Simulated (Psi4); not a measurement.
# GeF2 (SMILES [F][Ge][F]): TPSS/cc-pVDZ (sweep point 8)

What is the vertical electron affinity of GeF2 at TPSS/cc-pVDZ (sweep point 8)? 

The results are computed with Psi4 1.11.

2 further runs of the same task are left out: 2 for a known fault of the program.

### 1 The system as given

The species is GeF2 (3 atoms), meant as a singlet with charge 0. As SMILES, `[F][Ge][F]`. The shape is that of a PBE0-D4/def2-TZVP optimisation.

Bond lengths: F1–Ge2 1.745 Å, Ge2–F3 1.745 Å. Angles: F1–Ge2–F3 97.2°.

### 2 A single-point energy at TPSS/cc-pVDZ (sweep point 8)

Input file job.inp:

```
memory 1600 mb

molecule {
  0 1
  F     -0.675900    -1.101800    -0.497500
  Ge     0.637500    -0.295200     0.320200
  F      0.027600     1.332100     0.164100
  units angstrom
  symmetry c1
}

set {
  basis cc-pVDZ
  reference rks
  puream true
  scf_type pk
  dft_radial_points 99
  dft_spherical_points 590
}

e, wfn = energy("tpss", return_wfn=True)
```

Launch:

```sh
$ psi4 -i job.inp -o job.out -n 1
```

job.out:

```text
[...]
  Running in c1 symmetry.
[...]
  Nuclear repulsion =  191.062717603408373
[...]
  Multiplicity = 1
[...]
  Nalpha       = 25
  Nbeta        = 25
[...]
    Number of basis functions: 55
[...]
   @RKS iter   1: -2276.30750243567218   -3.26470e+00   1.74620e-02 DIIS/ADIIS
[...]
   @RKS iter   7: -2276.72279400470961   -1.34030e-07   8.06013e-07 DIIS
[...]
    Orbital Energies [Eh]
    ---------------------
    Doubly Occupied:
       1A   -397.799755     2A    -49.374922     3A    -43.915105
       4A    -43.913162     5A    -43.912382     6A    -24.405683
       7A    -24.405649     8A     -6.096582     9A     -4.287390
      10A     -4.282881    11A     -4.279016    12A     -1.171545
      13A     -1.165729    14A     -1.155773    15A     -1.152704
      16A     -1.149136    17A     -1.077721    18A     -1.048280
      19A     -0.493801    20A     -0.393108    21A     -0.366468
      22A     -0.363975    23A     -0.339041    24A     -0.325292
      25A     -0.273861
[...]
  @RKS Final Energy: -2276.72279400470961
   => Energetics <=
    Nuclear Repulsion Energy =            191.0627176034083732
    One-Electron Energy =               -3553.4487261721874347
    Two-Electron Energy =                1185.6242974977408267
    DFT Exchange-Correlation Energy =     -99.9610829336712072
    Empirical Dispersion Energy =           0.0000000000000000
    VV10 Nonlocal Energy =                  0.0000000000000000
    Total Energy =                      -2276.7227940047096126
[...]
 Multipole Moments:
 ------------------------------------------------------------------------------------
     Multipole            Electronic (a.u.)      Nuclear  (a.u.)        Total (a.u.)
 ------------------------------------------------------------------------------------
 L = 1.  Multiply by 2.5417464519 to convert [e a0] to [Debye]
 Dipole X            :          2.8482368           -2.0857990            0.7624378
 Dipole Y            :         -1.0902245            0.7983941           -0.2918303
 Dipole Z            :          0.0000000            0.0000000            0.0000000
 Magnitude           :                                                    0.8163800
[...]
```

Run time: 11 s. Hardware: 1 thread of Intel Xeon Platinum 8488C (Sapphire Rapids), shared host; peak memory 1 GiB.

### 3 The doublet anion at the same level

Input file calc.in:

```
memory 1.6 GB

molecule {
  -1 2
  F     -0.675900    -1.101800    -0.497500
  Ge     0.637500    -0.295200     0.320200
  F      0.027600     1.332100     0.164100
  symmetry c1
}

set {
  basis                cc-pVDZ
  reference            uks
  puream               true
  scf_type             pk
  dft_radial_points    99
  dft_spherical_points 590
  maxiter              150
}

energy("tpss")
print_variables()
```

Launch:

```sh
$ psi4 -i calc.in -o calc.out -n 1
```

calc.out:

```text
[...]
  Running in c1 symmetry.
[...]
  Nuclear repulsion =  191.062717603408373
[...]
  Multiplicity = 2
[...]
  Nalpha       = 26
  Nbeta        = 25
[...]
    Number of basis functions: 55
[...]
   @UKS iter   1: -2276.10831803937253   -3.06552e+00   1.89448e-02 ADIIS/DIIS
[...]
   @UKS iter   8: -2276.71874764154973   -2.04527e-08   6.59959e-07 DIIS
[...]
   @S^2 Observed:                7.531557113E-01
[...]
    Orbital Energies [Eh]
    ---------------------
    Alpha Occupied:
       1A   -397.495373     2A    -49.071390     3A    -43.610315
       4A    -43.610293     5A    -43.609604     6A    -24.141123
       7A    -24.141113     8A     -5.793203     9A     -3.982302
      10A     -3.978668    11A     -3.978180    12A     -0.881914
      13A     -0.868082    14A     -0.850753    15A     -0.850324
      16A     -0.847833    17A     -0.810926    18A     -0.783007
      19A     -0.232145    20A     -0.137934    21A     -0.115337
      22A     -0.111899    23A     -0.087172    24A     -0.074855
      25A     -0.016426    26A      0.122233
    Alpha Virtual:
[...]
  @UKS Final Energy: -2276.71874764154973
   => Energetics <=
    Nuclear Repulsion Energy =            191.0627176034083732
    One-Electron Energy =               -3567.5863601714909237
    Two-Electron Energy =                1200.0691679411447694
    DFT Exchange-Correlation Energy =    -100.2642730146120726
    Empirical Dispersion Energy =           0.0000000000000000
    VV10 Nonlocal Energy =                  0.0000000000000000
    Total Energy =                      -2276.7187476415497258
[...]
 Multipole Moments:
 ------------------------------------------------------------------------------------
     Multipole            Electronic (a.u.)      Nuclear  (a.u.)        Total (a.u.)
 ------------------------------------------------------------------------------------
 L = 1.  Multiply by 2.5417464519 to convert [e a0] to [Debye]
 Dipole X            :          2.2102842           -2.0857990            0.1244852
 Dipole Y            :         -0.8461427            0.7983941           -0.0477485
 Dipole Z            :          0.0000000            0.0000000            0.0000000
 Magnitude           :                                                    0.1333285
[...]
```

It took 17 s on 1 thread of Intel Xeon Platinum 8488C (Sapphire Rapids), shared host; peak memory 1 GiB.

### 4 What came out

At TPSS/cc-pVDZ (sweep point 8):

```
                                         quantity           value
                       singlet GeF2: total energy  -2276.72279 Eh
                      singlet GeF2: dipole moment          2.08 D
                        singlet GeF2: HOMO energy        -7.45 eV
                        singlet GeF2: LUMO energy        -3.09 eV
                      singlet GeF2: HOMO–LUMO gap         4.36 eV
                      doublet anion: total energy  -2276.71875 Eh
doublet anion: HOMO energy (highest over α and β)         3.33 eV
 doublet anion: LUMO energy (lowest over α and β)         4.65 eV
                              doublet anion: ⟨S²⟩           0.753
vertical electron affinity (to the doublet anion)       -0.110 eV
```

The anion lies 0.11 eV (2.5 kcal/mol) above the neutral: the electron isn't bound at this level, and such a value depends on the basis. Without diffuse functions anions come out too high. The HOMO (doublet anion) lies at positive energy, 3.33 eV, as semi-local functionals often give for anions; only total energies tell whether the electron is bound.
